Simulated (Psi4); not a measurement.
# C2H6Se (dimethyl selenide) at BHLYP/cc-pVDZ

Aim: the vertical singlet–triplet gap of C2H6Se (dimethyl selenide) at BHLYP/cc-pVDZ, from 2 runs. 

Program for the calculation: Psi4 1.11.

1 further run of the same task is left out (set aside as unsound or not needed).

**1. The molecule**

C2H6Se has 9 atoms, charge 0, and is taken as a singlet. As SMILES, `C[Se]C`. Geometry: relaxed at PBE0-D4/def2-TZVP.

Bond lengths: C1–Se2 1.940 Å, Se2–C3 1.940 Å, C1–H4 1.090 Å, C1–H5 1.089 Å, C1–H6 1.090 Å, C3–H7 1.090 Å, C3–H8 1.090 Å, C3–H9 1.089 Å. Some angles: C1–Se2–C3 96.9°, Se2–C1–H4 110.4°, Se2–C1–H5 107.0°, Se2–C1–H6 110.4°, Se2–C3–H7 110.4°, Se2–C3–H8 110.4°, Se2–C3–H9 107.0°, H4–C1–H5 109.3°, H4–C1–H6 110.4°, H5–C1–H6 109.3°.

**2. Energy and forces at BHLYP/cc-pVDZ**

Contents of c2h6se.xyz:

```xyz
9
C2H6Se
C     -0.594400     0.668400    -1.138000
Se     1.137100     0.569700    -0.268200
C      0.625700    -0.672800     1.131400
H     -0.892600    -0.313800    -1.503200
H     -0.489400     1.349300    -1.982000
H     -1.343000     1.060700    -0.450400
H     -0.158200    -0.242200     1.753800
H      0.291600    -1.615500     0.699100
H      1.511500    -0.850200     1.740300
```

Contents of job.py:

```python
import psi4

psi4.set_memory('1600 MB')
psi4.set_num_threads(1)
psi4.core.set_output_file('psi4.out', False)

with open('c2h6se.xyz') as f:
    atoms = ''.join(f.readlines()[2:])
m = psi4.geometry('0 1\n' + atoms + 'symmetry c1')

options = {'puream': True, 'e_convergence': 1e-09, 'd_convergence': 1e-08, 'scf_type': 'pk', 'dft_radial_points': 99, 'dft_spherical_points': 590}
psi4.set_options(options)

e_tot, wfn = psi4.gradient('bhhlyp/cc-pVDZ', return_wfn=True)
psi4.oeprop(wfn, 'QUADRUPOLE', 'MULLIKEN_CHARGES', 'MAYER_INDICES')
print('gradient / Eh bohr^-1')
print(e_tot.np.round(6))
print(f'energy = {wfn.energy():.10f} Eh')
```

The run is started by

```console
$ python job.py
```

psi4.out:

```text
[...]
  Running in c1 symmetry.
[...]
  Nuclear repulsion =  187.068899557279138
[...]
  Multiplicity = 1
[...]
  Nalpha       = 26
  Nbeta        = 26
[...]
    Number of basis functions: 85
[...]
   @RKS iter   1: -2480.94600282152442   -2.77679e+00   1.05000e-02 ADIIS/DIIS
[...]
   @RKS iter  10: -2481.27194126983932   -4.09273e-12   3.53483e-09 DIIS
[...]
    Orbital Energies [Eh]
    ---------------------
    Doubly Occupied:
       1A   -456.563097     2A    -59.066663     3A    -52.948873
       4A    -52.948010     5A    -52.946062     6A    -10.612120
       7A    -10.612104     8A     -8.231851     9A     -6.097983
      10A     -6.094070    11A     -6.085334    12A     -2.310106
      13A     -2.309287    14A     -2.300832    15A     -2.297305
      16A     -2.295848    17A     -0.874014    18A     -0.799321
      19A     -0.675324    20A     -0.500204    21A     -0.499654
      22A     -0.481280    23A     -0.474185    24A     -0.399615
      25A     -0.351708    26A     -0.253089
[...]
  @RKS Final Energy: -2481.27194126983932
   => Energetics <=
    Nuclear Repulsion Energy =            187.0688995572791384
    One-Electron Energy =               -3822.3909528697658970
    Two-Electron Energy =                1205.2715939636609619
    DFT Exchange-Correlation Energy =     -51.2214819210136767
    Empirical Dispersion Energy =           0.0000000000000000
    VV10 Nonlocal Energy =                  0.0000000000000000
    Total Energy =                      -2481.2719412698393171
[...]
  -Total Gradient:
     Atom            X                  Y                   Z
    ------   -----------------  -----------------  -----------------
       1        0.000177041772    -0.000383537431     0.000503350494
       2       -0.002257221189    -0.001136595616     0.000551740733
       3       -0.000255488952     0.000240118514    -0.000510535725
       4        0.000592475928     0.001096905915     0.000497906146
       5        0.000151436005    -0.000716364520     0.001002834325
       6        0.001083095491    -0.000400556767    -0.000639749840
       7        0.000918286684    -0.000254218456    -0.000823323864
       8        0.000456546818     0.001173553235     0.000271361153
       9       -0.000869330036     0.000379091374    -0.000852833652
[...]
 Multipole Moments:
 ------------------------------------------------------------------------------------
     Multipole            Electronic (a.u.)      Nuclear  (a.u.)        Total (a.u.)
 ------------------------------------------------------------------------------------
 L = 1.  Multiply by 2.5417464519 to convert [e a0] to [Debye]
 Dipole X            :          8.7019863           -9.1958005           -0.4938142
 Dipole Y            :          4.4375547           -4.6893379           -0.2517832
 Dipole Z            :         -2.0556097            2.1722450            0.1166353
 Magnitude           :                                                    0.5664372
 L = 2.  Multiply by 1.3450342976 to convert [e a0^2] to [Debye ang]
 Quadrupole XX       :       -118.8686934           95.3043376          -23.5643558
 Quadrupole XY       :         -0.9235362            0.7857325           -0.1378037
[...]
  Mulliken Charges: (a.u.)
   Center  Symbol    Alpha    Beta     Spin     Total
       1     C     3.09354  3.09354  0.00000 -0.18708
       2    SE    17.00232 17.00232  0.00000 -0.00463
       3     C     3.09356  3.09356  0.00000 -0.18712
       4     H     0.46874  0.46874  0.00000  0.06252
       5     H     0.46783  0.46783  0.00000  0.06434
       6     H     0.46873  0.46873  0.00000  0.06255
       7     H     0.46873  0.46873  0.00000  0.06255
       8     H     0.46873  0.46873  0.00000  0.06253
       9     H     0.46783  0.46783  0.00000  0.06434
   Total alpha = 26.00000, Total beta = 26.00000, Total charge = -0.00000
[...]
```

The script printed:

```text
gradient / Eh bohr^-1
[[ 0.000177 -0.000384  0.000503]
 [-0.002257 -0.001137  0.000552]
 [-0.000255  0.00024  -0.000511]
 [ 0.000592  0.001097  0.000498]
 [ 0.000151 -0.000716  0.001003]
 [ 0.001083 -0.000401 -0.00064 ]
 [ 0.000918 -0.000254 -0.000823]
 [ 0.000457  0.001174  0.000271]
 [-0.000869  0.000379 -0.000853]]
energy = -2481.2719412698 Eh
```

Run time: 49 s. Hardware: 1 thread of Intel Xeon Platinum 8488C (Sapphire Rapids), shared host; peak memory 1.1 GiB.

**3. The triplet, same level**

Contents of calc.dat:

```
memory 1600 mb

molecule {
  0 3
  C     -0.594400     0.668400    -1.138000
  Se     1.137100     0.569700    -0.268200
  C      0.625700    -0.672800     1.131400
  H     -0.892600    -0.313800    -1.503200
  H     -0.489400     1.349300    -1.982000
  H     -1.343000     1.060700    -0.450400
  H     -0.158200    -0.242200     1.753800
  H      0.291600    -1.615500     0.699100
  H      1.511500    -0.850200     1.740300
  units angstrom
  symmetry c1
  no_reorient
  no_com
}

set reference uks
set puream true
set e_convergence 1e-09
set d_convergence 1e-08
set scf_type pk
set dft_radial_points 99
set dft_spherical_points 590
set maxiter 200

result, w = gradient("bhhlyp/cc-pVDZ", return_wfn=True)
oeprop(w, "MULLIKEN_CHARGES", "MAYER_INDICES", "DIPOLE")
```

The run is started by

```console
$ psi4 calc.dat calc.out -n 1
```

calc.out, cut to the lines that bear on the results:

```text
[...]
  Running in c1 symmetry.
[...]
  Nuclear repulsion =  187.068899557279138
[...]
  Multiplicity = 3
[...]
  Nalpha       = 27
  Nbeta        = 25
[...]
    Number of basis functions: 85
[...]
   @UKS iter   1: -2480.76026639897827   -2.59106e+00   1.05833e-02 DIIS/ADIIS
[...]
   @UKS iter  14: -2481.09870659542958   -1.40972e-11   9.57410e-09 DIIS
[...]
   @S^2 Observed:                2.006807936E+00
[...]
  @UKS Final Energy: -2481.09870659542958
   => Energetics <=
    Nuclear Repulsion Energy =            187.0688995572791384
    One-Electron Energy =               -3820.8437450390965751
    Two-Electron Energy =                1203.8979859226315057
    DFT Exchange-Correlation Energy =     -51.2218470362438154
    Empirical Dispersion Energy =           0.0000000000000000
    VV10 Nonlocal Energy =                  0.0000000000000000
    Total Energy =                      -2481.0987065954295758
[...]
  -Total Gradient:
     Atom            X                  Y                   Z
    ------   -----------------  -----------------  -----------------
       1        0.041114250435     0.009051037263     0.005816238397
       2       -0.086864435880    -0.044295131480     0.020497092956
       3        0.026398110003     0.025335103317    -0.021725218187
       4        0.006006358000     0.005488651204     0.000916365051
       5       -0.004825386298    -0.000001776336    -0.002070273531
       6        0.007603098866     0.000510035155    -0.002893600277
       7        0.006973841258     0.001174204323    -0.003947014034
       8        0.005386639742     0.006092960805    -0.000201030878
       9       -0.001795960929    -0.003356855433     0.003608267509
[...]
 Multipole Moments:
 ------------------------------------------------------------------------------------
[...]
```

Run time: 65 s. Hardware: 1 thread of Intel Xeon Platinum 8488C (Sapphire Rapids), shared host; peak memory 1.1 GiB.

**4. What came out**

At BHLYP/cc-pVDZ:

| quantity | value |
| --- | --- |
| singlet: total energy | -2481.27194 Eh |
| singlet: dipole moment | 1.44 D |
| singlet: HOMO energy | -6.89 eV |
| singlet: LUMO energy | 1.86 eV |
| singlet: HOMO–LUMO gap | 8.75 eV |
| singlet: largest force on an atom | 0.133 eV/Å |
| triplet: total energy | -2481.09871 Eh |
| triplet: dipole moment | 0.98 D |
| triplet: HOMO energy (highest over α and β) | -2.29 eV |
| triplet: ⟨S²⟩ | 2.007 |
| triplet: largest force on an atom | 5.124 eV/Å |
| vertical energy of the triplet above the singlet | 4.714 eV |

In words: At this shape the triplet lies 4.71 eV (109 kcal/mol) above the singlet. Mulliken charges (singlet) run from -0.19 on C3 to +0.06 on H5; they depend strongly on the basis. Mulliken charges (triplet) run from -0.20 on C1 to +0.12 on Se2; they depend strongly on the basis.
